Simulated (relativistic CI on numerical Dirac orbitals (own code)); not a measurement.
# Ions with 52 electrons, Sg⁵⁴⁺ to Rg⁵⁹⁺: levels along an isoelectronic sequence

Aim: follow the lowest levels of 52-electron ions as the nuclear charge grows, with one list of configurations.

Method: Dirac-Coulomb-Breit CI, KLI orbitals optimised for each configuration, model QED (radiative potential, 1s self-energy scaled to tabulated hydrogen-like ionisation energies). Code: relativistic CI on numerical Dirac orbitals (own code) version 2.

## (1) The system

```
electrons      : 52
ions           : Sg⁵⁴⁺, Bh⁵⁵⁺, Hs⁵⁶⁺, Mt⁵⁷⁺, Ds⁵⁸⁺, Rg⁵⁹⁺
configurations : [Kr] 4d10 4f4 5s2; [Kr] 4d10 4f6; [Kr] 4d10 5s2 5p4; [Kr] 4d10 4f 5s2 5p3; [Kr] 4d10 4f5 5s
```

## (2) Sg⁵⁴⁺ (Z = 106)

Input settings:

```ini
atom Sg  Z=106  charge=54  electrons=52
nucleus A=269  rms_radius_fm=5.9666
hamiltonian dirac-coulomb  breit=on  qed=on  c_scale=1
orbitals kli  potential=per-configuration
slater_scale 1
correlation none
mixing on
configurations
  [Kr] 4d10 4f4 5s2
  [Kr] 4d10 4f6
  [Kr] 4d10 5s2 5p4
  [Kr] 4d10 4f 5s2 5p3
  [Kr] 4d10 4f5 5s
end
```

Results of the run (chosen fields of its result record, rounded):

```text
{
  "status": "converged",
  "levels [i, E_cm, J2, conf, term, w_term, jj, w_jj, g, tau_s]": [
    [0, 0, 0, "4f6", "3P", 0.4557, "4f5/2^6", 0.9818, "-", "-"],
    [1, 208483.18, 2, "4f6", "5D", 0.5439, "4f5/2^5 4f7/2", 0.9789, 1.492, 2.997e-06],
    [2, 284762.65, 12, "4f6", "3H", 0.2066, "4f5/2^5 4f7/2", 0.9777, 1.034, "-"],
    [3, 286754.76, 4, "4f6", "5D", 0.2275, "4f5/2^5 4f7/2", 0.8846, 1.221, 7.959e-05],
    [4, 316835.79, 6, "4f6", "3F", 0.1735, "4f5/2^5 4f7/2", 0.9039, 1.13, 0.001591],
    [5, 339101.59, 8, "4f6", "3G", 0.1498, "4f5/2^5 4f7/2", 0.8879, 1.098, 0.004487],
    [6, 342844.57, 10, "4f6", "3H", 0.1756, "4f5/2^5 4f7/2", 0.898, 1.079, 0.0006044],
    [7, 445474.46, 0, "4f6", "7F", 0.5452, "4f5/2^4 4f7/2^2", 0.9537, "-", 1.154e-06],
    [8, 457444.7, 4, "4f6", "5D", 0.2893, "4f5/2^4 4f7/2^2", 0.8947, 1.276, 1.65e-06],
    [9, 485621.92, 12, "4f6", "5G", 0.2765, "4f5/2^4 4f7/2^2", 0.9633, 1.082, 3.183e-06],
    [10, 493743.19, 6, "4f6", "7F", 0.3724, "4f5/2^4 4f7/2^2", 0.8311, 1.185, 3.248e-06],
    [11, 514378.47, 14, "4f6", "3K", 0.2944, "4f5/2^4 4f7/2^2", 0.9871, 1.037, 4.411e-06],
    [12, 514518.9, 2, "4f6", "7F", 0.2734, "4f5/2^4 4f7/2^2", 0.9015, 1.102, 2.549e-06],
    [13, 516877.79, 8, "4f6", "7F", 0.3179, "4f5/2^4 4f7/2^2", 0.8233, 1.138, 4.055e-06],
    [14, 523349.07, 10, "4f6", "7F", 0.2313, "4f5/2^4 4f7/2^2", 0.8423, 1.107, 4.212e-06],
    [15, 533424.47, 20, "4f6", "3M", 0.327, "4f5/2^4 4f7/2^2", 0.9849, 1.032, "-"],
    [16, 538491.12, 10, "4f6", "3I", 0.1981, "4f5/2^4 4f7/2^2", 0.9724, 1.018, 3.587e-06],
    [17, 544889.26, 4, "4f6", "5D", 0.2468, "4f5/2^4 4f7/2^2", 0.9491, 1.069, 5.469e-06],
    [18, 545628.07, 16, "4f6", "3K", 0.2478, "4f5/2^4 4f7/2^2", 0.9695, 1.025, 0.002667],
    [19, 558618.09, 6, "4f6", "3F", 0.2176, "4f5/2^4 4f7/2^2", 0.9349, 1.028, 1.001e-05],
    "... 20 more rows left out ..."
  ],
  "lines, the strongest and those to the lowest levels [upper, lower, type, S_au, A_per_s, branching]": [
    [1, 0, "M1", 4.095, 3.336e+05, 1],
    [3, 1, "M1", 4.841, 1.252e+04, 0.9966],
    [6, 2, "M1", 3.442, 1654, 0.9995],
    [7, 1, "M1", 2.414, 8.667e+05, 1],
    [8, 1, "M1", 6.691, 5.57e+05, 0.919],
    [9, 2, "M1", 18.03, 3.032e+05, 0.9653],
    [11, 2, "M1", 10.4, 2.264e+05, 0.9988],
    [14, 2, "M1", 0.8881, 2.958e+04, 0.1246],
    [14, 6, "M1", 10.92, 1.575e+05, 0.6633],
    [16, 2, "M1", 5.198, 2.082e+05, 0.7468]
  ],
  "n_levels_all": 843,
  "total_energy [Ha]": -38607.985623,
  "configurations [conf, odd, states, E_av_cm, breit_Ha, qed_Ha, corr_Ha]": [
    ["4f4 5s2", 0, 1001, 1.00535e+07, 62.84, 46.19, "-"],
    ["4f6", 0, 3003, 1.00109e+06, 62.69, 46, "-"],
    ["5s2 5p4", 0, 15, 3.79692e+07, 63.18, 46.3, "-"],
    ["4f 5s2 5p3", 0, 280, 3.07542e+07, 63.09, 46.27, "-"],
    ["4f5 5s", 1, 4004, 5.4537e+06, 62.76, 46.09, "-"]
  ]
}
```

Run time: 0.46 s. Hardware: 1 thread, shared host.

## (3) Bh⁵⁵⁺ (Z = 107)

Settings: those of step 2 with these lines changed.

```diff
@@ -1,3 +1,3 @@
-atom Sg  Z=106  charge=54  electrons=52
-nucleus A=269  rms_radius_fm=5.9666
+atom Bh  Z=107  charge=55  electrons=52
+nucleus A=270  rms_radius_fm=5.9733
 hamiltonian dirac-coulomb  breit=on  qed=on  c_scale=1
```

Result record:

```text
{
  "status": "converged",
  "levels [i, E_cm, J2, conf, term, w_term, jj, w_jj, g, tau_s]": [
    [0, 0, 0, "4f6", "3P", 0.4588, "4f5/2^6", 0.9831, "-", "-"],
    [1, 221714.78, 2, "4f6", "5D", 0.5448, "4f5/2^5 4f7/2", 0.9804, 1.492, 2.511e-06],
    [2, 298854.77, 12, "4f6", "3H", 0.2068, "4f5/2^5 4f7/2", 0.9792, 1.033, "-"],
    [3, 301973.15, 4, "4f6", "5D", 0.2226, "4f5/2^5 4f7/2", 0.8952, 1.215, 7.729e-05],
    [4, 332326.21, 6, "4f6", "3F", 0.1763, "4f5/2^5 4f7/2", 0.9127, 1.125, 0.001618],
    [5, 355035.66, 8, "4f6", "3G", 0.1525, "4f5/2^5 4f7/2", 0.8971, 1.093, 0.004405],
    [6, 358688.18, 10, "4f6", "3H", 0.1773, "4f5/2^5 4f7/2", 0.9067, 1.074, 0.0005696],
    [7, 472268.71, 0, "4f6", "7F", 0.5412, "4f5/2^4 4f7/2^2", 0.9571, "-", 9.795e-07],
    [8, 483502.35, 4, "4f6", "5D", 0.2986, "4f5/2^4 4f7/2^2", 0.9044, 1.285, 1.39e-06],
    [9, 512913.77, 12, "4f6", "5G", 0.2767, "4f5/2^4 4f7/2^2", 0.9662, 1.08, 2.659e-06],
    [10, 521376.3, 6, "4f6", "7F", 0.3698, "4f5/2^4 4f7/2^2", 0.8446, 1.189, 2.735e-06],
    [11, 541819.72, 14, "4f6", "3K", 0.2957, "4f5/2^4 4f7/2^2", 0.988, 1.037, 3.722e-06],
    [12, 542912.82, 2, "4f6", "7F", 0.2667, "4f5/2^4 4f7/2^2", 0.9092, 1.095, 2.172e-06],
    [13, 545010.29, 8, "4f6", "7F", 0.3121, "4f5/2^4 4f7/2^2", 0.8374, 1.139, 3.39e-06],
    "... 26 more rows left out ..."
  ],
  "n_levels_all": 843,
  "total_energy [Ha]": -39551.311199,
  "configurations [conf, odd, states, E_av_cm, breit_Ha, qed_Ha, corr_Ha]": [
    ["4f4 5s2", 0, 1001, 1.03545e+07, 65.15, 47.91, "-"],
    ["4f6", 0, 3003, 1.05012e+06, 65, 47.72, "-"],
    ["5s2 5p4", 0, 15, 3.91712e+07, 65.5, 48.03, "-"],
    ["4f 5s2 5p3", 0, 280, 3.1728e+07, 65.41, 48, "-"],
    ["4f5 5s", 1, 4004, 5.62793e+06, 65.07, 47.81, "-"]
  ]
}
```

It took 0.46 s on 1 thread, shared host.

## (4) Hs⁵⁶⁺ (Z = 108)

Settings: those of step 3 with these lines changed.

```diff
@@ -1,3 +1,3 @@
-atom Bh  Z=107  charge=55  electrons=52
-nucleus A=270  rms_radius_fm=5.9733
+atom Hs  Z=108  charge=56  electrons=52
+nucleus A=269  rms_radius_fm=5.9666
 hamiltonian dirac-coulomb  breit=on  qed=on  c_scale=1
```

Result record:

```text
{
  "status": "converged",
  "levels [i, E_cm, J2, conf, term, w_term, jj, w_jj, g, tau_s]": [
    [0, 0, 0, "4f6", "3P", 0.4616, "4f5/2^6", 0.9843, "-", "-"],
    [1, 235492.35, 2, "4f6", "5D", 0.5455, "4f5/2^5 4f7/2", 0.9818, 1.492, 2.111e-06],
    [2, 313482.46, 12, "4f6", "3H", 0.207, "4f5/2^5 4f7/2", 0.9807, 1.032, "-"],
    [3, 317690.5, 4, "4f6", "5D", 0.218, "4f5/2^5 4f7/2", 0.9046, 1.21, 7.519e-05],
    [4, 348319.48, 6, "4f6", "3F", 0.1789, "4f5/2^5 4f7/2", 0.9206, 1.12, 0.00164],
    [5, 371473.35, 8, "4f6", "3G", 0.1549, "4f5/2^5 4f7/2", 0.9055, 1.089, 0.004318],
    [6, 375038.06, 10, "4f6", "3H", 0.1789, "4f5/2^5 4f7/2", 0.9145, 1.071, 0.0005382],
    [7, 500161.24, 0, "4f6", "7F", 0.5373, "4f5/2^4 4f7/2^2", 0.9602, "-", 8.336e-07],
    [8, 510699.22, 4, "4f6", "5D", 0.3075, "4f5/2^4 4f7/2^2", 0.9132, 1.294, 1.174e-06],
    [9, 541287.1, 12, "4f6", "5G", 0.2768, "4f5/2^4 4f7/2^2", 0.9689, 1.079, 2.229e-06],
    [10, 550123.03, 6, "4f6", "7F", 0.3667, "4f5/2^4 4f7/2^2", 0.8568, 1.191, 2.309e-06],
    [11, 570344.12, 14, "4f6", "3K", 0.297, "4f5/2^4 4f7/2^2", 0.9889, 1.038, 3.15e-06],
    [12, 572382.32, 2, "4f6", "7F", 0.2603, "4f5/2^4 4f7/2^2", 0.9162, 1.088, 1.854e-06],
    [13, 574241.85, 8, "4f6", "7F", 0.3063, "4f5/2^4 4f7/2^2", 0.8502, 1.139, 2.843e-06],
    "... 26 more rows left out ..."
  ],
  "n_levels_all": 843,
  "total_energy [Ha]": -40512.929444,
  "configurations [conf, odd, states, E_av_cm, breit_Ha, qed_Ha, corr_Ha]": [
    ["4f4 5s2", 0, 1001, 1.06517e+07, 67.53, 49.67, "-"],
    ["4f6", 0, 3003, 1.10101e+06, 67.38, 49.47, "-"],
    ["5s2 5p4", 0, 15, 4.03754e+07, 67.9, 49.79, "-"],
    ["4f 5s2 5p3", 0, 280, 3.27025e+07, 67.8, 49.76, "-"],
    ["4f5 5s", 1, 4004, 5.80125e+06, 67.45, 49.57, "-"]
  ]
}
```

Run time: 0.46 s. Hardware: 1 thread, shared host.

## (5) Mt⁵⁷⁺ (Z = 109)

Settings: those of step 4 with these lines changed.

```diff
@@ -1,3 +1,3 @@
-atom Hs  Z=108  charge=56  electrons=52
-nucleus A=269  rms_radius_fm=5.9666
+atom Mt  Z=109  charge=57  electrons=52
+nucleus A=277  rms_radius_fm=6.0196
 hamiltonian dirac-coulomb  breit=on  qed=on  c_scale=1
```

Result record:

```text
{
  "status": "converged",
  "levels [i, E_cm, J2, conf, term, w_term, jj, w_jj, g, tau_s]": [
    [0, 0, 0, "4f6", "3P", 0.4643, "4f5/2^6", 0.9854, "-", "-"],
    [1, 249831.56, 2, "4f6", "5D", 0.5462, "4f5/2^5 4f7/2", 0.9831, 1.491, 1.78e-06],
    [2, 328661.46, 12, "4f6", "3H", 0.2071, "4f5/2^5 4f7/2", 0.982, 1.03, "-"],
    [3, 333925.92, 4, "4f6", "5D", 0.2137, "4f5/2^5 4f7/2", 0.9132, 1.204, 7.324e-05],
    [4, 364835.43, 6, "4f6", "3F", 0.1813, "4f5/2^5 4f7/2", 0.9276, 1.116, 0.001659],
    [5, 388433.98, 8, "4f6", "3G", 0.1572, "4f5/2^5 4f7/2", 0.9129, 1.085, 0.004229],
    [6, 391913.01, 10, "4f6", "3H", 0.1804, "4f5/2^5 4f7/2", 0.9215, 1.067, 0.0005097],
    [7, 529183.01, 0, "4f6", "7F", 0.5335, "4f5/2^4 4f7/2^2", 0.963, "-", 7.111e-07],
    [8, 539063.11, 4, "4f6", "5D", 0.3158, "4f5/2^4 4f7/2^2", 0.921, 1.302, 9.951e-07],
    [9, 570773.37, 12, "4f6", "5G", 0.2768, "4f5/2^4 4f7/2^2", 0.9712, 1.077, 1.875e-06],
    [10, 580010.79, 6, "4f6", "7F", 0.3634, "4f5/2^4 4f7/2^2", 0.8679, 1.194, 1.953e-06],
    [11, 599982.81, 14, "4f6", "3K", 0.2982, "4f5/2^4 4f7/2^2", 0.9896, 1.038, 2.673e-06],
    [12, 602959.3, 2, "4f6", "7F", 0.2542, "4f5/2^4 4f7/2^2", 0.9227, 1.081, 1.585e-06],
    [13, 604601.14, 8, "4f6", "7F", 0.3006, "4f5/2^4 4f7/2^2", 0.8619, 1.139, 2.391e-06],
    "... 26 more rows left out ..."
  ],
  "n_levels_all": 843,
  "total_energy [Ha]": -41491.802861,
  "configurations [conf, odd, states, E_av_cm, breit_Ha, qed_Ha, corr_Ha]": [
    ["4f4 5s2", 0, 1001, 1.09462e+07, 69.99, 51.45, "-"],
    ["4f6", 0, 3003, 1.15382e+06, 69.83, 51.24, "-"],
    ["5s2 5p4", 0, 15, 4.15824e+07, 70.37, 51.58, "-"],
    ["4f 5s2 5p3", 0, 280, 3.36785e+07, 70.27, 51.55, "-"],
    ["4f5 5s", 1, 4004, 5.9742e+06, 69.91, 51.34, "-"]
  ]
}
```

It took 0.47 s on 1 thread, shared host.

## (6) Ds⁵⁸⁺ (Z = 110)

Settings: those of step 5 with these lines changed.

```diff
@@ -1,3 +1,3 @@
-atom Mt  Z=109  charge=57  electrons=52
-nucleus A=277  rms_radius_fm=6.0196
+atom Ds  Z=110  charge=58  electrons=52
+nucleus A=282  rms_radius_fm=6.0522
 hamiltonian dirac-coulomb  breit=on  qed=on  c_scale=1
```

Result record:

```text
{
  "status": "converged",
  "levels [i, E_cm, J2, conf, term, w_term, jj, w_jj, g, tau_s]": [
    [0, 0, 0, "4f6", "3P", 0.4669, "4f5/2^6", 0.9863, "-", "-"],
    [1, 264743.58, 2, "4f6", "5D", 0.5468, "4f5/2^5 4f7/2", 0.9843, 1.491, 1.506e-06],
    [2, 344402.82, 12, "4f6", "3H", 0.2072, "4f5/2^5 4f7/2", 0.9832, 1.029, "-"],
    [3, 350693.28, 4, "4f6", "5D", 0.2096, "4f5/2^5 4f7/2", 0.9208, 1.2, 7.141e-05],
    [4, 381888.37, 6, "4f6", "3F", 0.1834, "4f5/2^5 4f7/2", 0.9339, 1.112, 0.001673],
    [5, 405931.28, 8, "4f6", "3G", 0.1594, "4f5/2^5 4f7/2", 0.9197, 1.081, 0.004137],
    [6, 409326.36, 10, "4f6", "3H", 0.1817, "4f5/2^5 4f7/2", 0.9278, 1.064, 0.0004837],
    [7, 559355.94, 0, "4f6", "7F", 0.5299, "4f5/2^4 4f7/2^2", 0.9656, "-", 6.08e-07],
    [8, 568613.19, 4, "4f6", "5D", 0.3237, "4f5/2^4 4f7/2^2", 0.9281, 1.309, 8.456e-07],
    [9, 601394.85, 12, "4f6", "5G", 0.2767, "4f5/2^4 4f7/2^2", 0.9734, 1.076, 1.582e-06],
    [10, 611058.24, 6, "4f6", "7F", 0.3599, "4f5/2^4 4f7/2^2", 0.8781, 1.196, 1.657e-06],
    [11, 630757.73, 14, "4f6", "3K", 0.2993, "4f5/2^4 4f7/2^2", 0.9903, 1.038, 2.275e-06],
    [12, 634666.22, 2, "4f6", "7F", 0.2484, "4f5/2^4 4f7/2^2", 0.9286, 1.075, 1.358e-06],
    [13, 636107.89, 8, "4f6", "7F", 0.2949, "4f5/2^4 4f7/2^2", 0.8725, 1.14, 2.017e-06],
    "... 26 more rows left out ..."
  ],
  "n_levels_all": 843,
  "total_energy [Ha]": -42490.038488,
  "configurations [conf, odd, states, E_av_cm, breit_Ha, qed_Ha, corr_Ha]": [
    ["4f4 5s2", 0, 1001, 1.12356e+07, 72.54, 53.26, "-"],
    ["4f6", 0, 3003, 1.2086e+06, 72.37, 53.05, "-"],
    ["5s2 5p4", 0, 15, 4.2789e+07, 72.93, 53.4, "-"],
    ["4f 5s2 5p3", 0, 280, 3.46529e+07, 72.83, 53.37, "-"],
    ["4f5 5s", 1, 4004, 6.14561e+06, 72.45, 53.15, "-"]
  ]
}
```

It took 0.46 s on 1 thread, shared host.

## (7) Rg⁵⁹⁺ (Z = 111)

Settings: those of step 6 with these lines changed.

```diff
@@ -1,2 +1,2 @@
-atom Ds  Z=110  charge=58  electrons=52
+atom Rg  Z=111  charge=59  electrons=52
 nucleus A=282  rms_radius_fm=6.0522
```

Result record:

```text
{
  "status": "converged",
  "levels [i, E_cm, J2, conf, term, w_term, jj, w_jj, g, tau_s]": [
    [0, 0, 0, "4f6", "3P", 0.4693, "4f5/2^6", 0.9872, "-", "-"],
    [1, 280241.2, 2, "4f6", "5D", 0.5473, "4f5/2^5 4f7/2", 0.9854, 1.491, 1.277e-06],
    [2, 360719.24, 12, "4f6", "3H", 0.2074, "4f5/2^5 4f7/2", 0.9843, 1.028, "-"],
    [3, 368008.16, 4, "4f6", "5D", 0.2058, "4f5/2^5 4f7/2", 0.9276, 1.196, 6.969e-05],
    [4, 399494.03, 6, "4f6", "3F", 0.1855, "4f5/2^5 4f7/2", 0.9394, 1.109, 0.001684],
    [5, 423980.49, 8, "4f6", "3G", 0.1614, "4f5/2^5 4f7/2", 0.9258, 1.078, 0.004045],
    [6, 427293.04, 10, "4f6", "3H", 0.183, "4f5/2^5 4f7/2", 0.9335, 1.061, 0.0004598],
    [7, 590705.28, 0, "4f6", "7F", 0.5264, "4f5/2^4 4f7/2^2", 0.968, "-", 5.21e-07],
    [8, 599371.99, 4, "4f6", "5D", 0.3311, "4f5/2^4 4f7/2^2", 0.9344, 1.315, 7.204e-07],
    [9, 633177.11, 12, "4f6", "5G", 0.2766, "4f5/2^4 4f7/2^2", 0.9754, 1.075, 1.34e-06],
    [10, 643287.9, 6, "4f6", "7F", 0.3563, "4f5/2^4 4f7/2^2", 0.8873, 1.197, 1.409e-06],
    [11, 662694.19, 14, "4f6", "3K", 0.3004, "4f5/2^4 4f7/2^2", 0.991, 1.038, 1.94e-06],
    [12, 667529.05, 2, "4f6", "7F", 0.2429, "4f5/2^4 4f7/2^2", 0.9339, 1.07, 1.165e-06],
    [13, 668785.66, 8, "4f6", "7F", 0.2893, "4f5/2^4 4f7/2^2", 0.8822, 1.14, 1.706e-06],
    "... 26 more rows left out ..."
  ],
  "n_levels_all": 843,
  "total_energy [Ha]": -43508.666088,
  "configurations [conf, odd, states, E_av_cm, breit_Ha, qed_Ha, corr_Ha]": [
    ["4f4 5s2", 0, 1001, 1.15187e+07, 75.17, 55.12, "-"],
    ["4f6", 0, 3003, 1.26537e+06, 75, 54.89, "-"],
    ["5s2 5p4", 0, 15, 4.3993e+07, 75.58, 55.26, "-"],
    ["4f 5s2 5p3", 0, 280, 3.56239e+07, 75.47, 55.23, "-"],
    ["4f5 5s", 1, 4004, 6.31488e+06, 75.08, 55, "-"]
  ]
}
```

Wall time 0.46 s (1 thread, shared host).

## (8) Along the sequence

```csv
ion,lowest level,LS (%),jj (%),excitation 1 (cm⁻¹),excitation 2 (cm⁻¹),excitation 3 (cm⁻¹)
Sg⁵⁴⁺,4f6 [4f5/2^6] J=0,46,98,208483,284763,286755
Bh⁵⁵⁺,4f6 [4f5/2^6] J=0,46,98,221715,298855,301973
Hs⁵⁶⁺,4f6 [4f5/2^6] J=0,46,98,235492,313482,317691
Mt⁵⁷⁺,4f6 [4f5/2^6] J=0,46,99,249832,328661,333926
Ds⁵⁸⁺,4f6 [4f5/2^6] J=0,47,99,264744,344403,350693
Rg⁵⁹⁺,4f6 [4f5/2^6] J=0,47,99,280241,360719,368008
```

## (9) What came out

| quantity | value |
| --- | --- |
| lowest level, first ion | 4f6 [4f5/2^6] J=0 |
| lowest level, last ion | 4f6 [4f5/2^6] J=0 |
| changes of the lowest level | none |
| mean jj purity of the low levels | 93 to 96 % |

**Reading.** The lowest level stays 4f6 [4f5/2^6] J=0 throughout. Only the listed configurations are in the model, so lower levels can be missing.
